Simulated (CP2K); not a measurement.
# MoO3 (molybdenum trioxide): PBE/DZVP-MOLOPT-SR-GTH (core potential)

What is the vertical singlet–triplet gap of MoO3 (molybdenum trioxide) at PBE/DZVP-MOLOPT-SR-GTH (core potential)? 

The calculation is run with CP2K 2026.2.

3 further runs of the same task are left out: 1 that didn't finish, 2 set aside as unsound or not needed.

### 1 Starting point

MoO3: 4 atoms, total charge 0, spin state singlet. SMILES: `[O]=[Mo](=[O])=[O]`. Geometry: relaxed at PBE0-D4/def2-TZVP.

Bond lengths: O1–Mo2 1.692 Å, Mo2–O3 1.692 Å, Mo2–O4 1.692 Å. Angles: O1–Mo2–O3 110.3°, O1–Mo2–O4 110.3°, O3–Mo2–O4 110.3°.

### 2 A single-point energy at PBE/DZVP-MOLOPT-SR-GTH (core potential)

Input file run.inp:

```
&GLOBAL
  PROJECT_NAME run
  RUN_TYPE ENERGY
  PRINT_LEVEL MEDIUM
&END

&FORCE_EVAL
  METHOD QS
  &DFT
    BASIS_SET_FILE_NAME BASIS_MOLOPT
    POTENTIAL_FILE_NAME GTH_POTENTIALS
    CHARGE 0
    MULTIPLICITY 1
    # Quickstep
    &QS
      METHOD GPW
      EPS_DEFAULT 1.0E-10
    &END
    # plane-wave cutoff in Ry
    &MGRID
      CUTOFF 400
      REL_CUTOFF 50
      NGRIDS 4
    &END
    # no periodic images
    &POISSON
      PERIODIC NONE
      POISSON_SOLVER MULTIPOLE
    &END
    &SCF
      SCF_GUESS ATOMIC
      EPS_SCF 1.0E-06
      MAX_SCF 50
      &OT ON
        MINIMIZER CG
        PRECONDITIONER FULL_ALL
      &END
      &OUTER_SCF
        EPS_SCF 1.0E-06
        MAX_SCF 5
      &END
    &END
    # functional
    &XC
      &XC_FUNCTIONAL PBE
      &END
    &END
    # extra output
    &PRINT
      &MOMENTS
        PERIODIC F
        REFERENCE COM
        MAX_MOMENT 1
      &END
      &MO_CUBES
        NLUMO 3
        NHOMO -1
        WRITE_CUBE F
      &END
      &HIRSHFELD OFF
      &END
    &END
  &END
  &SUBSYS
    # vacuum box
    &CELL
      ABC [angstrom] 9.5 8.6 9.4
      PERIODIC NONE
    &END
    &COORD
      UNIT bohr
      O     -1.8292549    -0.2830810     2.3857792
      Mo    -0.2609712    -0.6358928    -0.3785121
      O      2.8478173    -1.1481976     0.1678077
      O     -0.6523335     1.9532209    -2.2136252
    &END
    &TOPOLOGY
      &CENTER_COORDINATES
      &END
    &END
    &KIND O
      BASIS_SET DZVP-MOLOPT-SR-GTH-q6
      POTENTIAL GTH-PBE-q6
    &END
    &KIND Mo
      BASIS_SET DZVP-MOLOPT-SR-GTH-q14
      POTENTIAL GTH-PBE-q14
    &END
  &END
&END
```

Command:

```
$ OMP_NUM_THREADS=1 cp2k.psmp run.inp > run.out
```

Log:

```text
CP2K| version string:                                       CP2K version 2026.2
[...]
 GLOBAL| Method name                                                        CP2K
[...]
 GLOBAL| Run type                                                         ENERGY
[...]
 DFT| Spin restricted Kohn-Sham (RKS) calculation                            RKS
 DFT| Multiplicity                                                             1
[...]
 DFT| Charge                                                                   0
[...]
 FUNCTIONAL| PBE:
 QS| Method:                                                                 GPW
[...]
 QS| Density cutoff [a.u.]:                                                200.0
[...]
 QS| Relative density cutoff [a.u.]:                                        25.0
[...]
                             - Atoms:                                          4
[...]
                             - Spherical basis functions:                     65
[...]
 Number of electrons:                                                         32
[...]
     1 OT CG       0.15E+00    1.0     0.22895665      -112.4030018431 -1.12E+02
[...]
    45 OT CG       0.13E+00    1.0     0.00000091      -116.2733748031 -8.16E-11
  *** SCF run converged in    45 steps ***
[...]
  Overlap energy of the core charge distribution:               0.00000000802978
  Self energy of the core charge distribution:               -253.16136353392713
  Core Hamiltonian energy:                                     64.35656131999670
  Hartree energy:                                              90.78472638790112
  Exchange-correlation energy:                                -18.25329898506987
  Total energy:                                              -116.27337480306940
[...]
                     Mulliken Population Analysis
 #  Atom  Element  Kind  Atomic population                           Net charge
       1     O        1          6.377292                             -0.377292
       2     Mo       2         12.868133                              1.131867
       3     O        1          6.376796                             -0.376796
       4     O        1          6.377780                             -0.377780
 # Total charge                             32.000000                 -0.000000
[...]
  Dipole moment [Debye]
    X= -0.1746673E+01 Y= -0.3704368E+01 Z= -0.2252620E+01  Total=      4.6741318
[...]
 HOMO - LUMO gap [eV] :    2.106771
 ENERGY| Total FORCE_EVAL ( QS ) energy [hartree]           -116.273374803069402
[...]
```

It took 75 s on 1 thread of Arm Neoverse V1, shared host; peak memory 0.67 GiB.

### 3 The triplet

Input file qs.inp:

```
&GLOBAL
 PROJECT_NAME qs
 RUN_TYPE ENERGY
 PRINT_LEVEL MEDIUM
&END GLOBAL

&FORCE_EVAL
 METHOD QS
 &DFT
  BASIS_SET_FILE_NAME BASIS_MOLOPT
  POTENTIAL_FILE_NAME GTH_POTENTIALS
  MULTIPLICITY 3
  UKS T
  &QS
   METHOD GPW
   EPS_DEFAULT 1.0E-10
  &END QS
  &MGRID
   CUTOFF 400
   REL_CUTOFF 50
   NGRIDS 4
  &END MGRID
  &POISSON
   PERIODIC NONE
   POISSON_SOLVER MULTIPOLE
  &END POISSON
  &SCF
   SCF_GUESS ATOMIC
   EPS_SCF 1.0E-06
   MAX_SCF 40
   &OT
    MINIMIZER CG
    PRECONDITIONER FULL_SINGLE_INVERSE
   &END OT
   &OUTER_SCF
    EPS_SCF 1.0E-06
    MAX_SCF 8
   &END OUTER_SCF
  &END SCF
  &XC
   &XC_FUNCTIONAL PBE
   &END XC_FUNCTIONAL
  &END XC
  &PRINT
   &MOMENTS
    PERIODIC F
    REFERENCE COM
    MAX_MOMENT 1
   &END MOMENTS
   &MO_CUBES
    NLUMO 1
    NHOMO -1
    WRITE_CUBE F
   &END MO_CUBES
   &HIRSHFELD OFF
   &END HIRSHFELD
  &END PRINT
 &END DFT
 &SUBSYS
  &CELL
   ABC 9.5 8.6 9.4
   PERIODIC NONE
  &END CELL
  &COORD
   O     -0.968000    -0.149800     1.262500
   Mo    -0.138100    -0.336500    -0.200300
   O      1.507000    -0.607600     0.088800
   O     -0.345200     1.033600    -1.171400
  &END COORD
  &TOPOLOGY
   &CENTER_COORDINATES
   &END CENTER_COORDINATES
  &END TOPOLOGY
  &KIND O
   BASIS_SET DZVP-MOLOPT-SR-GTH-q6
   POTENTIAL GTH-PBE-q6
  &END KIND
  &KIND Mo
   BASIS_SET DZVP-MOLOPT-SR-GTH-q14
   POTENTIAL GTH-PBE-q14
  &END KIND
 &END SUBSYS
&END FORCE_EVAL
```

Command:

```
$ OMP_NUM_THREADS=1 cp2k.psmp qs.inp > qs.out
```

Log:

```text
CP2K| version string:                                       CP2K version 2026.2
[...]
 GLOBAL| Method name                                                        CP2K
[...]
 GLOBAL| Run type                                                         ENERGY
[...]
 DFT| Spin unrestricted (spin-polarized) Kohn-Sham calculation               UKS
 DFT| Multiplicity                                                             3
[...]
 DFT| Charge                                                                   0
[...]
 FUNCTIONAL| PBE:
 QS| Method:                                                                 GPW
[...]
 QS| Density cutoff [a.u.]:                                                200.0
[...]
 QS| Relative density cutoff [a.u.]:                                        25.0
[...]
                             - Atoms:                                          4
[...]
                             - Spherical basis functions:                     65
[...]
 Number of electrons:                                                         17
[...]
     1 OT CG       0.80E-01    1.5     0.12910499      -112.1335504696 -1.12E+02
[...]
    20 OT CG       0.94E-01    1.6     0.00000091      -116.1934660020 -2.62E-10
  *** SCF run converged in    20 steps ***
[...]
  Overlap energy of the core charge distribution:               0.00000000802977
  Self energy of the core charge distribution:               -253.16136353392713
  Core Hamiltonian energy:                                     64.39967115578436
  Hartree energy:                                              90.76738765199168
  Exchange-correlation energy:                                -18.19916128388378
  Total energy:                                              -116.19346600200510
[...]
                     Mulliken Population Analysis
 #  Atom  Element  Kind  Atomic population (alpha,beta) Net charge  Spin moment
       1     O        1         3.354612     2.962236    -0.316848     0.392376
       2     Mo       2         6.935127     6.116070     0.948803     0.819057
       3     O        1         3.354429     2.962778    -0.317206     0.391651
       4     O        1         3.355832     2.958916    -0.314749     0.396916
 # Total charge and spin       17.000000    15.000000    -0.000000     2.000000
[...]
  Dipole moment [Debye]
    X= -0.7092698E+00 Y= -0.1459364E+01 Z= -0.9183206E+00  Total=      1.8644359
[...]
 HOMO - LUMO gap [eV] :    0.344008
 ENERGY| Total FORCE_EVAL ( QS ) energy [hartree]           -116.193466002005096
[...]
```

Wall time 6 min (1 thread of Arm Neoverse V1, shared host); peak memory 0.84 GiB.

### 4 Results

At PBE/DZVP-MOLOPT-SR-GTH (core potential):

| quantity | value |
| --- | --- |
| singlet: total energy | -116.27337 Eh |
| singlet: dipole moment | 4.67 D |
| singlet: HOMO energy | -7.46 eV |
| singlet: LUMO energy | -5.36 eV |
| singlet: HOMO–LUMO gap | 2.11 eV |
| triplet: total energy | -116.19347 Eh |
| triplet: dipole moment | 1.86 D |
| triplet: HOMO energy (highest over α and β) | -5.56 eV |
| triplet: ⟨S²⟩ | 2.012 |
| vertical energy of the triplet above the singlet | 2.174 eV |

In words: At this shape the triplet lies 2.17 eV (50 kcal/mol) above the singlet.
